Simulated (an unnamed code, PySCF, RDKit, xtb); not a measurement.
# C4H11ClSi: a search for the lowest isomer, part 3 of 3

Given the formula C4H11ClSi and nothing else, which arrangement of the atoms is the most stable in the gas at 298.15 K, and what are its properties?

xtb, the unnamed code and PySCF; isolated molecules. The steps go on from the part before.

### 16 NMR shieldings (GIAO PBE0/pcSseg-1)

An in-house driver calls PySCF's response routines at GIAO PBE0/pcSseg-1; it has no typed input.

What it wrote:

```text
coarse grid: 14416 points
cycle   1  E = -908.2034895595  dE =  1.716e-01  |g| = 5.227e-01  |ddm| = 3.473e+00
cycle   2  E = -908.1984813969  dE =  5.008e-03  |g| = 5.524e-01  |ddm| = 9.206e-01
cycle   3  E = -908.2747734463  dE = -7.629e-02  |g| = 2.720e-02  |ddm| = 4.625e-01
cycle   4  E = -908.2749048220  dE = -1.314e-04  |g| = 1.737e-02  |ddm| = 5.164e-02
cycle   5  E = -908.2749762080  dE = -7.139e-05  |g| = 2.519e-03  |ddm| = 2.032e-02
cycle   6  E = -908.2749774654  dE = -1.257e-06  |g| = 1.199e-03  |ddm| = 3.813e-03
final grid: 127600 points
cycle   7  E = -908.3094471494  dE = -3.109e-05  |g| = 8.295e-03  |ddm| = 2.136e-02
cycle   8  E = -908.3094428480  dE =  4.301e-06  |g| = 9.155e-03  |ddm| = 1.318e-02
cycle   9  E = -908.3094639457  dE = -2.110e-05  |g| = 5.195e-04  |ddm| = 7.015e-03
cycle  10  E = -908.3094639847  dE = -3.898e-08  |g| = 1.619e-04  |ddm| = 7.400e-04
cycle  11  E = -908.3094639912  dE = -6.570e-09  |g| = 3.316e-05  |ddm| = 2.315e-04
cycle  12  E = -908.3094639915  dE = -2.340e-10  |g| = 9.619e-06  |ddm| = 4.469e-05
converged SCF energy = -908.3094639915

GIAO shielding tensors (ppm)
atom      isotropic    diamagn.    paramagn.     s11        s22        s33       span
  0 C      176.960     246.530     -69.569    170.750    172.852    187.280     16.530
  1 C      170.508     254.424     -83.916    164.110    170.368    177.046     12.936
  2 C      184.145     257.337     -73.192    172.671    184.750    195.015     22.343
  3 C      181.635     254.123     -72.488    172.846    180.473    191.585     18.739
  4 Cl     947.039    1148.813    -201.774    888.372    929.505   1023.240    134.868
  5 Si     306.921     879.052    -572.131    292.727    300.754    327.282     34.555
  6 H       30.231      29.265       0.965     24.886     30.178     35.628     10.743
  7 H       30.225      27.594       2.631     24.879     27.373     38.423     13.544
  8 H       30.622      31.948      -1.326     25.511     29.846     36.508     10.998
  9 H       30.954      32.924      -1.969     26.163     29.865     36.836     10.673
 10 H       30.681      29.020       1.660     26.198     29.684     36.160      9.962
 11 H       31.002      31.975      -0.973     26.775     28.632     37.600     10.826
 12 H       30.798      33.469      -2.671     26.411     29.232     36.751     10.340
 13 H       31.482      33.980      -2.499     27.305     28.266     38.874     11.568
 14 H       30.995      27.398       3.596     26.806     28.750     37.429     10.623
 15 H       31.359      31.250       0.109     27.029     28.617     38.429     11.400
 16 H       30.936      29.459       1.476     26.703     28.537     37.566     10.864
```

Isotropic shieldings, averaged over atoms that the bond graph makes equivalent (absolute, not shifts):

| atoms | shielding (ppm) |
| --- | --- |
| C1 | 177.0 |
| C2 | 170.5 |
| C3, C4 | 182.9 |
| Cl5 | 947.0 |
| Si6 | 306.9 |
| H7, H8, H9 | 30.36 |
| H10, H11 | 30.82 |
| H12, H13, H14, H15, H16, H17 | 31.10 |

### 17 The cation at the same geometry (PBE0/def2-SVPD)

Contents of input.yaml:

```yaml
crystal:
  periodic: [false, false, false]
  atoms:
    - {symbol: C, position_ang: [-2.624429, 0.928668, -1.098904]}
    - {symbol: C, position_ang: [-1.327870, 1.355546, -1.809328]}
    - {symbol: C, position_ang: [0.507867, -0.602214, -0.192296]}
    - {symbol: C, position_ang: [1.537391, 0.703111, -2.822554]}
    - {symbol: Cl, position_ang: [-0.717153, -1.587832, -2.998223]}
    - {symbol: Si, position_ang: [0.035005, 0.049041, -1.894891]}
    - {symbol: H, position_ang: [-3.082419, 0.065589, -1.593907]}
    - {symbol: H, position_ang: [-3.361486, 1.740370, -1.097114]}
    - {symbol: H, position_ang: [-2.439737, 0.651867, -0.054355]}
    - {symbol: H, position_ang: [-0.898375, 2.236673, -1.307972]}
    - {symbol: H, position_ang: [-1.551628, 1.677718, -2.835529]}
    - {symbol: H, position_ang: [1.281111, -1.374624, -0.267740]}
    - {symbol: H, position_ang: [-0.353554, -1.039587, 0.323689]}
    - {symbol: H, position_ang: [0.901404, 0.208541, 0.434377]}
    - {symbol: H, position_ang: [1.267383, 1.038542, -3.829923]}
    - {symbol: H, position_ang: [1.978229, 1.555463, -2.289714]}
    - {symbol: H, position_ang: [2.309346, -0.068078, -2.920390]}
basis:
  gaussian: {orbitals: def2-SVPD}
total_charge: 1
magnetization: {spin_polarized: true, initial_magnetization: 1}
hamiltonian: {xc: {name: PBE0}}
```

On the command line:

```bash
dft run input.yaml --threads 2 --pin off --max-ram 4350MiB --events-out events.jsonl --progress --plain --runs-dir runs
```

What it wrote, cut to the lines that bear on the results:

```text
Warning: RAYON_NUM_THREADS=2 ignored (pool sized by the plan → 2); use --threads N
[... 2 set-up lines as earlier in the session ...]
[...]
1911 factors; their error is unknown
[...]
mean field -24698.78230546 eV, -907.6635082898 hartree, gradient 7.6e-6 eV, S^2 0.754822; 5 other end points of the search recorded, 0 dependent functions left out
reference -24698.78234891 eV, -907.6635098865 hartree; 33, 32 occupied and 186, 187 virtual orbitals, 1911 factors
Total energy: -24698.78234891 eV, -907.6635098865 hartree
```

Wall time 39 s (2 threads of Arm Neoverse V2, shared host); peak memory 1 GiB.

Difference from the parent: 9.95 eV.

### 18 The anion at the same geometry (PBE0/def2-SVPD)

input.yaml, as its differences from that of step 17:

```diff
@@ -22,4 +22,5 @@
   gaussian: {orbitals: def2-SVPD}
-total_charge: 1
+total_charge: -1
 magnetization: {spin_polarized: true, initial_magnetization: 1}
-hamiltonian: {xc: {name: PBE0}}
+hamiltonian: {xc: pbe0}
+scf: {lower_state_search: off}
```

On the command line:

```bash
dft run input.yaml --threads 2 --pin off --max-ram 4350MiB --events-out events.jsonl --progress --plain --runs-dir runs
```

What it wrote, cut to the lines that bear on the results:

```text
Warning: RAYON_NUM_THREADS=2 ignored (pool sized by the plan → 2); use --threads N
[... 2 set-up lines as earlier in the session ...]
[...]
1911 factors; their error is unknown
[...]
mean field -24707.33917521 eV, -907.9779674531 hartree, gradient 6.4e-6 eV, S^2 0.750260; 0 other end points of the search recorded, 0 dependent functions left out
reference -24707.33922402 eV, -907.9779692469 hartree; 34, 33 occupied and 185, 186 virtual orbitals, 1911 factors
Total energy: -24707.33922402 eV, -907.9779692469 hartree
Checks for a lower state left out: stability, starts, cluster_reference, orbital_swaps, neighbouring_geometries, increment
```

Wall time 15 s (2 threads of Arm Neoverse V2, shared host); peak memory 0.85 GiB.

Parent less the species with the added electron: -1.39 eV. The extra electron isn't bound at this geometry, so the number measures the basis, not the molecule.

### 19 The triplet at the same geometry (PBE0/def2-SVPD)

input.yaml, as its differences from that of step 18:

```diff
@@ -21,6 +21,8 @@
 basis:
-  gaussian: {orbitals: def2-SVPD}
-total_charge: -1
-magnetization: {spin_polarized: true, initial_magnetization: 1}
-hamiltonian: {xc: pbe0}
-scf: {lower_state_search: off}
+  gaussian:
+    orbitals: def2-SVPD
+magnetization:
+  spin_polarized: true
+  initial_magnetization: 2
+hamiltonian:
+  xc: pbe0
```

On the command line:

```bash
dft run input.yaml --threads 2 --pin off --max-ram 4350MiB --events-out events.jsonl --progress --plain --runs-dir runs
```

What it wrote, cut to the lines that bear on the results:

```text
Warning: RAYON_NUM_THREADS=2 ignored (pool sized by the plan → 2); use --threads N
[... 2 set-up lines as earlier in the session ...]
[...]
1911 factors; their error is unknown
[...]
mean field -24701.41703196 eV, -907.7603327027 hartree, gradient 1.2e-5 eV, S^2 2.004564; 9 other end points of the search recorded, 0 dependent functions left out
reference -24701.41708448 eV, -907.7603346327 hartree; 34, 32 occupied and 185, 187 virtual orbitals, 1911 factors
Total energy: -24701.41708448 eV, -907.7603346327 hartree
```

Wall time 83 s (2 threads of Arm Neoverse V2, shared host); peak memory 1.4 GiB.

It lies 7.32 eV above the singlet.

### 20 Summary of results

This closing draws on all 3 parts.

| quantity | value |
| --- | --- |
| lowest structure found | CC[Si](C)(C)Cl, singlet, C1 |
| next finalist | CC[Si](C)(C)Cl, singlet, 0.6 kcal/mol higher in G |
| share at equilibrium, among the finalists | 73.9 % |
| funnel | 95 starts, 93 minima at GFN2-xTB, 18 screening runs, 6 relaxed, 3 ranked |
| harmonic wavenumbers, lowest and highest (B3LYP/6-31G*) | 64 and 3133 cm⁻¹ |
| rotational constants, same geometry | 0.07161, 0.05821, 0.04726 cm⁻¹ |
| dipole moment (PBE0/def2-SVPD) | 2.48 D |
| HOMO energy (PBE0/def2-SVPD) | -8.13 eV |
| LUMO energy (PBE0/def2-SVPD) | 0.38 eV |
| HOMO–LUMO gap (PBE0/def2-SVPD) | 8.51 eV |
| lowest excitation (TD-B3LYP/def2-SVPD) | 7.20 eV (f = 0.041) |
| strongest of the states computed, same level | 7.42 eV (f = 0.069) |
| lowest triplet excitation, same level, Tamm-Dancoff | 7.05 eV |
| vertical ionisation energy | 9.95 eV |
| vertical electron affinity | -1.39 eV (unbound: the value depends on the basis) |
| vertical triplet less singlet | +7.32 eV |

The lowest structure found is `CC[Si](C)(C)Cl`. The next finalist is drawn with the same bonds. At 0.6 kcal/mol the two aren't resolved. HF/STO-3G, r2SCAN-D4/def2-SVP, B3LYP/6-31G*, HF/def2-SVP and MP2/def2-SVP already put its bonding pattern lowest among the structures in one piece; GFN2-xTB favours the singlet CC(C)C[SiH2]Cl (c132c, not a finalist). 23 minima inside the window were never screened. The search is not exhaustive (a finite list of starts, one conformer a finalist), so a lower isomer can't be ruled out. Patterns outside the rules of the enumeration were met only by chance.
